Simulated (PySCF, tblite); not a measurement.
# C₅H₁₃O₂P: deprotonation

What do calculations give for the deprotonation of C₅H₁₃O₂P (`CC[C@@H](C)[P@@](C)(=O)O`)?

Programs: tblite 0.8.0 and PySCF 2.14.0, with routines of our own; each step states its level. All values are computed. Atoms count from 0.

### Step 1. The system as given

21 atoms, charge 0, multiplicity 1; geometry from: start built from the parent or by distance geometry.

### Step 2. Optimising the geometry with GFN2-xTB

Job settings and geometry (Å):

```
{"job": {"kind": "relax", "xc": "GFN2-xTB", "basis": "xTB"}, "charge": 0, "multiplicity": 1}
C      1.557900     1.878000    -0.184200
C      1.327200     0.575600     0.529900
C      0.631500    -0.504500    -0.285100
C      0.646700    -1.816300     0.441200
P     -1.053500    -0.032600    -0.780600
C     -2.076100     0.180400     0.642100
O     -1.133800     1.111000    -1.776800
O     -1.639000    -1.353400    -1.470100
H      2.031900     1.721300    -1.150500
H      2.172000     2.543500     0.419100
H      0.586500     2.400400    -0.343700
H      2.315100     0.180100     0.848500
H      0.768200     0.760100     1.493100
H      1.187500    -0.641000    -1.226700
H      0.179400    -2.607800    -0.132000
H      1.672400    -2.131900     0.700200
H      0.106400    -1.760000     1.412100
H     -2.044400    -0.714800     1.287800
H     -3.107100     0.365100     0.369800
H     -1.717900     1.042400     1.248000
H     -2.428500    -1.161700    -2.043100
```

Command:

```console
$ OMP_NUM_THREADS=1 python redox_run.py task.json out
```

One launch serves the whole session: the jobs run in the order shown.

The log of the run:

```text
step      E/eV     max force
  0    -763.78855    4.116
  1    -763.99482    2.774
  2    -764.04888    0.642
  3    -764.05684    0.263
  4    -764.06283    0.223
  5    -764.06655    0.269
  6    -764.07102    0.214
  7    -764.07563    0.176
  8    -764.08129    0.191
  9    -764.08655    0.178
 10    -764.09083    0.134
 11    -764.09401    0.138
 12    -764.09678    0.126
 13    -764.09949    0.121
 14    -764.10226    0.128
 15    -764.10525    0.138
 16    -764.10852    0.151
 17    -764.11175    0.145
 18    -764.11438    0.124
 19    -764.11634    0.080
 20    -764.11798    0.098
 21    -764.11936    0.142
 22    -764.12008    0.237
 23    -764.12186    0.132
 24    -764.12338    0.131
 25    -764.12471    0.143
 26    -764.12579    0.104
 27    -764.12674    0.069
 28    -764.12742    0.069
 29    -764.12792    0.060
 30    -764.12835    0.056
 31    -764.12865    0.117
 32    -764.12902    0.048
 33    -764.12931    0.029
 34    -764.12960    0.034
 35    -764.12978    0.034
 36    -764.12998    0.029
 37    -764.13012    0.024
 38    -764.13028    0.033
 39    -764.13044    0.036
 40    -764.13062    0.035
 41    -764.13078    0.030
 42    -764.13090    0.023
 43    -764.13101    0.023
 44    -764.13111    0.025
 45    -764.13122    0.023
 46    -764.13131    0.020
 47    -764.13138    0.016
 48    -764.13143    0.016
 49    -764.13147    0.014
 50    -764.13152    0.014
 51    -764.13156    0.015
 52    -764.13161    0.016
 53    -764.13166    0.018
 54    -764.13170    0.018
 55    -764.13174    0.017
 56    -764.13179    0.020
 57    -764.13184    0.018
 58    -764.13191    0.021
 59    -764.13197    0.017
 60    -764.13202    0.014
 61    -764.13206    0.015
 62    -764.13209    0.015
 63    -764.13213    0.014
 64    -764.13215    0.009
```

Along the way: (not every step is listed)

| step | energy from step 0 (eV) | largest force (eV/Å) |
| --- | --- | --- |
| 0 | 0.0000 | 4.1159 |
| 1 | -0.2063 | 2.7740 |
| 2 | -0.2603 | 0.6420 |
| 3 | -0.2683 | 0.2633 |
| 4 | -0.2743 | 0.2229 |
| 5 | -0.2780 | 0.2691 |
| 6 | -0.2825 | 0.2145 |
| 7 | -0.2871 | 0.1756 |
| 8 | -0.2927 | 0.1910 |
| 13 | -0.3109 | 0.1214 |
| 18 | -0.3258 | 0.1245 |
| 23 | -0.3333 | 0.1321 |
| 28 | -0.3389 | 0.0688 |
| 33 | -0.3408 | 0.0287 |
| 38 | -0.3417 | 0.0326 |
| 43 | -0.3425 | 0.0233 |
| 48 | -0.3429 | 0.0163 |
| 53 | -0.3431 | 0.0178 |
| 58 | -0.3434 | 0.0208 |
| 59 | -0.3434 | 0.0172 |
| 60 | -0.3435 | 0.0137 |
| 61 | -0.3435 | 0.0152 |
| 62 | -0.3435 | 0.0150 |
| 63 | -0.3436 | 0.0137 |
| 64 | -0.3436 | 0.0094 |

Close pairs (by a distance rule), those that changed most:

| bond | before (Å) | after (Å) | change (Å) |
| --- | --- | --- | --- |
| P4–C5 | 1.765 | 1.833 | +0.068 |
| P4–O6 | 1.519 | 1.470 | -0.049 |
| C1–H12 | 1.129 | 1.093 | -0.036 |
| O7–H20 | 0.994 | 0.959 | -0.035 |
| C2–P4 | 1.819 | 1.851 | +0.032 |
| C0–H10 | 1.114 | 1.086 | -0.029 |
| C5–H19 | 1.113 | 1.085 | -0.027 |
| C3–H16 | 1.113 | 1.088 | -0.025 |

The next job starts from the end point, and lists it.

### Step 3. Vibrational analysis with GFN2-xTB

Job settings and geometry (Å):

```
{"job": {"kind": "ir", "xc": "GFN2-xTB", "basis": "xTB"}, "charge": 0, "multiplicity": 1}
C      1.500940     1.876329    -0.197370
C      1.327833     0.560460     0.548729
C      0.638280    -0.513602    -0.288807
C      0.619061    -1.852635     0.436009
P     -1.077113    -0.011958    -0.769239
C     -2.058043     0.231966     0.759458
O     -1.199891     1.071147    -1.755342
O     -1.688906    -1.382271    -1.380813
H      2.114410     1.732081    -1.083762
H      1.985500     2.612280     0.441000
H      0.538711     2.266917    -0.513990
H      2.310512     0.184399     0.850818
H      0.750061     0.729387     1.461194
H      1.166128    -0.620096    -1.244469
H      0.043216    -2.584245    -0.124330
H      1.633376    -2.228481     0.559583
H      0.174945    -1.746023     1.423193
H     -2.058889    -0.659777     1.376141
H     -3.073841     0.464048     0.448237
H     -1.661269     1.075737     1.315100
H     -2.002862    -1.171779    -2.262284
```

The log of the run:

```text
mode    cm-1     km/mol
  1     -10.0      1.55
  2      87.4      0.14
  3     142.2      0.46
  4     167.9      5.04
  5     181.3      0.43
  6     188.6     10.00
  7     214.3     23.24
  8     232.8      2.77
  9     255.8     15.73
 10     277.2     57.66
 11     310.1      1.34
 12     336.4     33.55
 13     361.5     24.22
 14     424.5     43.13
 15     461.3      5.39
 16     626.1     10.42
 17     754.9     90.43
 18     781.4    140.55
 19     830.9     27.29
 20     840.9     65.77
 21     843.8    155.46
 22     903.3     21.64
 23     908.4    132.16
 24     980.2      7.79
 25    1030.2      9.72
 26    1053.2      7.85
 27    1080.4      1.45
 28    1126.4      1.20
 29    1172.7      2.57
 30    1220.2     55.25
 31    1249.0    154.95
 32    1264.8     64.54
 33    1289.2     32.08
 34    1311.3     39.00
 35    1348.6      2.62
 36    1410.8      2.24
 37    1418.5      2.74
 38    1428.5      3.42
 39    1438.1      3.48
 40    1492.6      3.10
 41    1495.1      4.46
 42    1496.4      2.62
 43    1499.9      1.12
 44    1502.7      5.46
 45    2902.3     26.62
 46    2942.0     51.85
 47    2965.8     36.84
 48    3018.7     31.63
 49    3020.5     15.53
 50    3029.4     40.66
 51    3032.4     33.26
 52    3038.4     29.72
 53    3040.1     12.49
 54    3048.7     12.97
 55    3054.9     12.52
 56    3068.3      9.65
 57    3579.2     62.60
ZPE 461.703  H(298)-E 494.459  G(298)-E 366.497 kJ/mol  S 429.19 J/(mol K)
```

Hardware: 1 thread of Arm Neoverse V1, shared host.

Which atoms move in the most intense modes:

| cm⁻¹ | km/mol | atoms |
| --- | --- | --- |
| 755 | 90.4 | P4 28 %, C5 23 %, H19 12 %, O7 12 % |
| 781 | 140.6 | O7 37 %, P4 26 %, H17 16 %, C5 12 % |
| 841 | 65.8 | H17 28 %, H18 19 %, C5 16 %, P4 14 % |
| 844 | 155.5 | H18 24 %, H19 22 %, P4 18 %, C5 13 % |
| 908 | 132.2 | H20 73 %, O7 15 % |
| 1249 | 154.9 | O6 30 %, P4 19 %, H12 15 % |
| 1265 | 64.5 | H13 41 %, C2 14 %, O6 10 % |
| 3579 | 62.6 | H20 94 % |

### Step 4. Single point (C₅H₁₃O₂P): M06-2X/ma-def2-SVP

Geometry: GFN2-xTB.

The job, as its differences from that of step 3:

```diff
@@ -1,2 +1,2 @@
-{"job": {"kind": "ir", "xc": "GFN2-xTB", "basis": "xTB"}, "charge": 0, "multiplicity": 1}
+{"job": {"kind": "sp", "xc": "M06-2X", "basis": "ma-def2-SVP", "grid": 3}, "charge": 0, "multiplicity": 1}
 C      1.500940     1.876329    -0.197370
```

The log of the run:

```text
coarse grid: 74808 points
cycle   1  E = -689.5047653304  dE =  1.363e+00  |g| = 9.201e-01  |ddm| = 5.487e+00
cycle   2  E = -689.3538069084  dE =  1.510e-01  |g| = 1.299e+00  |ddm| = 2.867e+00
cycle   3  E = -689.6766162236  dE = -3.228e-01  |g| = 1.580e-01  |ddm| = 1.726e+00
cycle   4  E = -689.6811019066  dE = -4.486e-03  |g| = 6.318e-02  |ddm| = 2.740e-01
cycle   5  E = -689.6818347843  dE = -7.329e-04  |g| = 1.368e-02  |ddm| = 7.471e-02
cycle   6  E = -689.6818742473  dE = -3.946e-05  |g| = 3.093e-03  |ddm| = 2.266e-02
cycle   7  E = -689.6818766979  dE = -2.451e-06  |g| = 5.504e-04  |ddm| = 6.155e-03
final grid: 245440 points
cycle   8  E = -689.6818839740  dE = -7.482e-06  |g| = 1.494e-03  |ddm| = 3.398e-02
cycle   9  E = -689.6818842805  dE = -3.065e-07  |g| = 1.222e-03  |ddm| = 4.159e-03
cycle  10  E = -689.6818846285  dE = -3.480e-07  |g| = 1.391e-04  |ddm| = 1.676e-03
cycle  11  E = -689.6818846321  dE = -3.617e-09  |g| = 1.007e-04  |ddm| = 4.460e-04
cycle  12  E = -689.6818846342  dE = -2.120e-09  |g| = 1.470e-05  |ddm| = 1.323e-04
converged SCF energy = -689.6818846342
```

It took 46 s on 1 thread of Arm Neoverse V1, shared host; peak memory 0.73 GiB.

### Step 5. Geometry optimisation with GFN2-xTB

This step treats C5H12O2P−, `CC[C@@H](C)[P@](C)(=O)[O-]`.

Job settings and geometry (Å):

```
{"job": {"kind": "relax", "xc": "GFN2-xTB", "basis": "xTB"}, "charge": -1, "multiplicity": 1}
C      1.517200     1.870200    -0.202700
C      1.317100     0.569100     0.525700
C      0.655700    -0.521200    -0.285600
C      0.616600    -1.838000     0.415400
P     -1.080300    -0.015800    -0.757900
C     -2.069000     0.230200     0.750700
O     -1.199500     1.077000    -1.766300
O     -1.677500    -1.373300    -1.375800
H      2.123400     1.725200    -1.085000
H      1.976100     2.609600     0.446300
H      0.531800     2.262900    -0.520900
H      2.302100     0.177700     0.850700
H      0.738900     0.731700     1.477800
H      1.173500    -0.622000    -1.253300
H      0.035700    -2.567300    -0.123800
H      1.627000    -2.226600     0.580600
H      0.176100    -1.739900     1.426200
H     -2.062400    -0.671200     1.372600
H     -3.075900     0.469900     0.456600
H     -1.652000     1.078600     1.324000
```

The log of the run:

```text
step      E/eV     max force
  0    -755.98507    6.865
  1    -756.50243    2.054
  2    -756.55224    0.984
  3    -756.58668    0.752
  4    -756.60596    0.237
  5    -756.60946    0.226
  6    -756.61537    0.129
  7    -756.61745    0.129
  8    -756.61935    0.117
  9    -756.62081    0.146
 10    -756.62245    0.138
 11    -756.62374    0.084
 12    -756.62479    0.076
 13    -756.62564    0.070
 14    -756.62636    0.067
 15    -756.62694    0.050
 16    -756.62744    0.050
 17    -756.62796    0.062
 18    -756.62853    0.062
 19    -756.62906    0.052
 20    -756.62948    0.039
 21    -756.62978    0.036
 22    -756.63002    0.033
 23    -756.63021    0.032
 24    -756.63039    0.029
 25    -756.63057    0.036
 26    -756.63078    0.041
 27    -756.63105    0.044
 28    -756.63140    0.043
 29    -756.63175    0.037
 30    -756.63202    0.032
 31    -756.63221    0.028
 32    -756.63234    0.028
 33    -756.63246    0.025
 34    -756.63256    0.023
 35    -756.63267    0.026
 36    -756.63279    0.026
 37    -756.63288    0.021
 38    -756.63296    0.020
 39    -756.63304    0.021
 40    -756.63315    0.028
 41    -756.63332    0.036
 42    -756.63354    0.037
 43    -756.63376    0.031
 44    -756.63390    0.030
 45    -756.63401    0.028
 46    -756.63411    0.024
 47    -756.63421    0.022
 48    -756.63428    0.017
 49    -756.63432    0.014
 50    -756.63436    0.015
 51    -756.63441    0.015
 52    -756.63446    0.013
 53    -756.63449    0.013
 54    -756.63452    0.013
 55    -756.63456    0.016
 56    -756.63461    0.019
 57    -756.63468    0.021
 58    -756.63474    0.018
 59    -756.63477    0.017
 60    -756.63481    0.014
 61    -756.63484    0.016
 62    -756.63488    0.016
 63    -756.63491    0.014
 64    -756.63493    0.011
 65    -756.63496    0.013
 66    -756.63498    0.012
 67    -756.63502    0.011
 68    -756.63504    0.013
 69    -756.63506    0.012
 70    -756.63507    0.011
 71    -756.63509    0.008
```

Step by step: (not every step is listed)

| step | energy from step 0 (eV) | largest force (eV/Å) |
| --- | --- | --- |
| 0 | 0.0000 | 6.8651 |
| 1 | -0.5174 | 2.0537 |
| 2 | -0.5672 | 0.9836 |
| 3 | -0.6016 | 0.7516 |
| 4 | -0.6209 | 0.2371 |
| 5 | -0.6244 | 0.2260 |
| 6 | -0.6303 | 0.1288 |
| 7 | -0.6324 | 0.1288 |
| 8 | -0.6343 | 0.1172 |
| 13 | -0.6406 | 0.0702 |
| 18 | -0.6435 | 0.0620 |
| 23 | -0.6451 | 0.0319 |
| 28 | -0.6463 | 0.0426 |
| 33 | -0.6474 | 0.0251 |
| 38 | -0.6479 | 0.0204 |
| 43 | -0.6487 | 0.0308 |
| 48 | -0.6492 | 0.0165 |
| 53 | -0.6494 | 0.0134 |
| 58 | -0.6497 | 0.0182 |
| 63 | -0.6498 | 0.0140 |
| 66 | -0.6499 | 0.0122 |
| 67 | -0.6500 | 0.0114 |
| 68 | -0.6500 | 0.0127 |
| 69 | -0.6500 | 0.0121 |
| 70 | -0.6500 | 0.0108 |
| 71 | -0.6500 | 0.0083 |

Close pairs (by a distance rule), those that changed most:

| bond | before (Å) | after (Å) | change (Å) |
| --- | --- | --- | --- |
| P4–O7 | 1.607 | 1.492 | -0.115 |
| P4–C5 | 1.820 | 1.872 | +0.052 |
| C1–H12 | 1.126 | 1.093 | -0.032 |
| C2–C3 | 1.492 | 1.519 | +0.027 |
| C0–H10 | 1.107 | 1.085 | -0.022 |
| C5–H19 | 1.106 | 1.087 | -0.019 |
| C2–P4 | 1.869 | 1.887 | +0.018 |
| C0–C1 | 1.504 | 1.522 | +0.017 |

The end geometry stands in the next job.

### Step 6. Vibrational analysis with GFN2-xTB

Job settings and geometry (Å):

```
{"job": {"kind": "ir", "xc": "GFN2-xTB", "basis": "xTB"}, "charge": -1, "multiplicity": 1}
C      1.501793     1.859871    -0.207132
C      1.293368     0.564339     0.563321
C      0.612395    -0.505541    -0.279177
C      0.619432    -1.849685     0.429064
P     -1.140221    -0.102965    -0.850142
C     -2.008573     0.233211     0.773906
O     -1.151078     1.150002    -1.663045
O     -1.712084    -1.341008    -1.454938
H      2.233394     1.714945    -1.001396
H      1.855604     2.657016     0.449289
H      0.561980     2.152828    -0.664423
H      2.264669     0.184277     0.915205
H      0.684579     0.761065     1.449974
H      1.152370    -0.608125    -1.231735
H     -0.011504    -2.540884    -0.123887
H      1.630559    -2.260966     0.499743
H      0.220536    -1.750747     1.438681
H     -1.943790    -0.611758     1.454051
H     -3.052962     0.387009     0.504339
H     -1.635742     1.134137     1.253571
```

The log of the run:

```text
mode    cm-1     km/mol
  1      30.7      1.78
  2     113.9      0.71
  3     163.4      1.21
  4     181.9      3.60
  5     202.3      1.23
  6     211.8      0.19
  7     232.3      4.15
  8     245.0      0.55
  9     274.1      1.99
 10     313.4      0.96
 11     345.7     10.07
 12     393.1     15.75
 13     457.3     23.92
 14     473.3     20.38
 15     614.3     40.68
 16     703.0    174.07
 17     799.6    112.45
 18     801.2     28.14
 19     833.2      1.93
 20     901.8     11.45
 21     984.9      3.19
 22    1024.5      8.77
 23    1039.6      8.86
 24    1083.8      4.20
 25    1084.9    239.77
 26    1133.3      6.50
 27    1179.4      7.99
 28    1221.7    360.95
 29    1233.5     27.45
 30    1274.7      7.47
 31    1297.0      8.18
 32    1299.1      3.49
 33    1354.6      3.10
 34    1395.3      2.22
 35    1405.4      3.93
 36    1462.8      2.06
 37    1478.8      0.19
 38    1494.1      5.71
 39    1501.3      2.21
 40    1505.0      4.19
 41    1511.4      2.69
 42    1511.9      2.39
 43    2854.2    139.37
 44    2870.6     64.72
 45    2939.4    138.72
 46    2953.4     34.06
 47    2975.9    117.31
 48    2992.2     44.33
 49    2995.0     55.74
 50    3008.1     53.60
 51    3011.0     66.98
 52    3018.5     67.98
 53    3036.6     16.90
 54    3062.8      4.63
ZPE 433.562  H(298)-E 463.972  G(298)-E 341.711 kJ/mol  S 410.07 J/(mol K)
```

Which atoms move in the most intense modes:

| cm⁻¹ | km/mol | atoms |
| --- | --- | --- |
| 703 | 174.1 | P4 41 %, C5 28 % |
| 800 | 112.5 | H18 41 %, H19 19 %, C5 18 %, P4 11 % |
| 1085 | 239.8 | O6 36 %, O7 33 %, P4 25 % |
| 1222 | 360.9 | P4 42 %, O7 27 %, O6 22 % |
| 2854 | 139.4 | H11 90 % |
| 2939 | 138.7 | H15 91 % |
| 2976 | 117.3 | H9 88 % |
| 3018 | 68.0 | H17 46 %, H19 44 % |

### Step 7. Single point (C5H12O2P−, CC[C@@H](C)[P@](C)(=O)[O-]): M06-2X/ma-def2-SVP

Geometry: GFN2-xTB.

The job, as its differences from that of step 6:

```diff
@@ -1,2 +1,2 @@
-{"job": {"kind": "ir", "xc": "GFN2-xTB", "basis": "xTB"}, "charge": -1, "multiplicity": 1}
+{"job": {"kind": "sp", "xc": "M06-2X", "basis": "ma-def2-SVP", "grid": 3}, "charge": -1, "multiplicity": 1}
 C      1.501793     1.859871    -0.207132
```

The log of the run:

```text
coarse grid: 72336 points
cycle   1  E = -688.8725099417  dE =  1.271e+00  |g| = 1.084e+00  |ddm| = 5.423e+00
cycle   2  E = -688.5868373237  dE =  2.857e-01  |g| = 1.637e+00  |ddm| = 1.161e+01
cycle   3  E = -689.1280647480  dE = -5.412e-01  |g| = 1.221e-01  |ddm| = 1.055e+01
cycle   4  E = -689.1310943454  dE = -3.030e-03  |g| = 5.848e-02  |ddm| = 4.560e-01
cycle   5  E = -689.1320007363  dE = -9.064e-04  |g| = 6.711e-03  |ddm| = 1.798e-01
cycle   6  E = -689.1320115556  dE = -1.082e-05  |g| = 3.273e-03  |ddm| = 3.650e-02
cycle   7  E = -689.1320141380  dE = -2.582e-06  |g| = 1.024e-03  |ddm| = 1.217e-02
final grid: 235632 points
cycle   8  E = -689.1318982888  dE = -5.675e-06  |g| = 2.262e-03  |ddm| = 3.081e-02
cycle   9  E = -689.1318979190  dE =  3.697e-07  |g| = 2.781e-03  |ddm| = 7.927e-03
cycle  10  E = -689.1318995293  dE = -1.610e-06  |g| = 3.884e-04  |ddm| = 3.951e-03
cycle  11  E = -689.1318995600  dE = -3.073e-08  |g| = 9.305e-05  |ddm| = 7.140e-04
cycle  12  E = -689.1318995624  dE = -2.328e-09  |g| = 2.588e-05  |ddm| = 4.017e-04
converged SCF energy = -689.1318995624
```

Run time: 41 s. Hardware: 1 thread of Arm Neoverse V1, shared host; peak memory 0.73 GiB.

### Step 8. Relaxing the molecule with GFN2-xTB

This step treats C5H12O2P−, `C=[P@]([O-])(O)[C@H](C)CC`.

Job settings and geometry (Å):

```
{"job": {"kind": "relax", "xc": "GFN2-xTB", "basis": "xTB"}, "charge": -1, "multiplicity": 1}
C      1.517200     1.870200    -0.202700
C      1.317100     0.569100     0.525700
C      0.655700    -0.521200    -0.285600
C      0.616600    -1.838000     0.415400
P     -1.080300    -0.015800    -0.757900
C     -2.069000     0.230200     0.750700
O     -1.199500     1.077000    -1.766300
O     -1.677500    -1.373300    -1.375800
H      2.123400     1.725200    -1.085000
H      1.976100     2.609600     0.446300
H      0.531800     2.262900    -0.520900
H      2.302100     0.177700     0.850700
H      0.738900     0.731700     1.477800
H      1.173500    -0.622000    -1.253300
H      0.035700    -2.567300    -0.123800
H      1.627000    -2.226600     0.580600
H      0.176100    -1.739900     1.426200
H     -3.077400     0.452600     0.444700
H     -1.663400     1.081600     1.323500
H     -1.993600    -1.168900    -2.253400
```

The log of the run:

```text
step      E/eV     max force
  0    -753.71481    4.683
  1    -754.05434    1.578
  2    -754.12146    0.849
  3    -754.15467    0.480
  4    -754.17135    0.341
  5    -754.17884    0.221
  6    -754.18548    0.286
  7    -754.19166    0.262
  8    -754.19808    0.243
  9    -754.20223    0.141
 10    -754.20487    0.121
 11    -754.20666    0.107
 12    -754.20784    0.096
 13    -754.20859    0.081
 14    -754.20918    0.069
 15    -754.20985    0.084
 16    -754.21066    0.096
 17    -754.21156    0.090
 18    -754.21248    0.076
 19    -754.21342    0.102
 20    -754.21439    0.093
 21    -754.21531    0.075
 22    -754.21614    0.062
 23    -754.21698    0.093
 24    -754.21792    0.108
 25    -754.21894    0.082
 26    -754.21988    0.065
 27    -754.22068    0.062
 28    -754.22142    0.065
 29    -754.22217    0.062
 30    -754.22294    0.070
 31    -754.22352    0.106
 32    -754.22416    0.058
 33    -754.22464    0.057
 34    -754.22503    0.040
 35    -754.22519    0.030
 36    -754.22542    0.038
 37    -754.22559    0.038
 38    -754.22577    0.029
 39    -754.22589    0.028
 40    -754.22598    0.028
 41    -754.22608    0.031
 42    -754.22621    0.027
 43    -754.22635    0.026
 44    -754.22648    0.032
 45    -754.22661    0.034
 46    -754.22678    0.039
 47    -754.22699    0.038
 48    -754.22721    0.039
 49    -754.22738    0.031
 50    -754.22750    0.025
 51    -754.22761    0.023
 52    -754.22773    0.030
 53    -754.22782    0.027
 54    -754.22789    0.018
 55    -754.22794    0.016
 56    -754.22800    0.021
 57    -754.22806    0.027
 58    -754.22811    0.022
 59    -754.22815    0.018
 60    -754.22819    0.013
 61    -754.22823    0.017
 62    -754.22829    0.030
 63    -754.22838    0.027
 64    -754.22848    0.030
 65    -754.22858    0.025
 66    -754.22868    0.024
 67    -754.22877    0.023
 68    -754.22887    0.027
 69    -754.22898    0.027
 70    -754.22908    0.019
 71    -754.22914    0.018
 72    -754.22918    0.014
 73    -754.22922    0.017
 74    -754.22925    0.015
 75    -754.22929    0.014
 76    -754.22931    0.013
 77    -754.22934    0.013
 78    -754.22938    0.015
 79    -754.22942    0.013
 80    -754.22945    0.011
 81    -754.22947    0.011
 82    -754.22948    0.010
 83    -754.22950    0.008
```

The steps of the relaxation: (not every step is listed)

| step | energy from step 0 (eV) | largest force (eV/Å) |
| --- | --- | --- |
| 0 | 0.0000 | 4.6835 |
| 1 | -0.3395 | 1.5777 |
| 2 | -0.4066 | 0.8485 |
| 3 | -0.4399 | 0.4800 |
| 4 | -0.4565 | 0.3413 |
| 5 | -0.4640 | 0.2207 |
| 6 | -0.4707 | 0.2856 |
| 7 | -0.4768 | 0.2620 |
| 8 | -0.4833 | 0.2434 |
| 15 | -0.4950 | 0.0836 |
| 22 | -0.5013 | 0.0616 |
| 29 | -0.5074 | 0.0617 |
| 36 | -0.5106 | 0.0384 |
| 43 | -0.5115 | 0.0261 |
| 50 | -0.5127 | 0.0248 |
| 57 | -0.5132 | 0.0272 |
| 64 | -0.5137 | 0.0299 |
| 71 | -0.5143 | 0.0176 |
| 78 | -0.5146 | 0.0146 |
| 79 | -0.5146 | 0.0126 |
| 80 | -0.5146 | 0.0108 |
| 81 | -0.5147 | 0.0112 |
| 82 | -0.5147 | 0.0105 |
| 83 | -0.5147 | 0.0081 |

Close pairs (by a distance rule), those that changed most:

| bond | before (Å) | after (Å) | change (Å) |
| --- | --- | --- | --- |
| P4–C5 | 1.820 | 1.745 | -0.075 |
| P4–O7 | 1.607 | 1.658 | +0.052 |
| C1–H12 | 1.126 | 1.092 | -0.034 |
| C2–C3 | 1.492 | 1.518 | +0.026 |
| C5–H17 | 1.077 | 1.103 | +0.026 |
| P4–O6 | 1.492 | 1.514 | +0.022 |
| C0–H10 | 1.107 | 1.086 | -0.022 |
| C3–H16 | 1.107 | 1.088 | -0.019 |

The next job starts from the end point, and lists it.

[end of part 1 of 3]
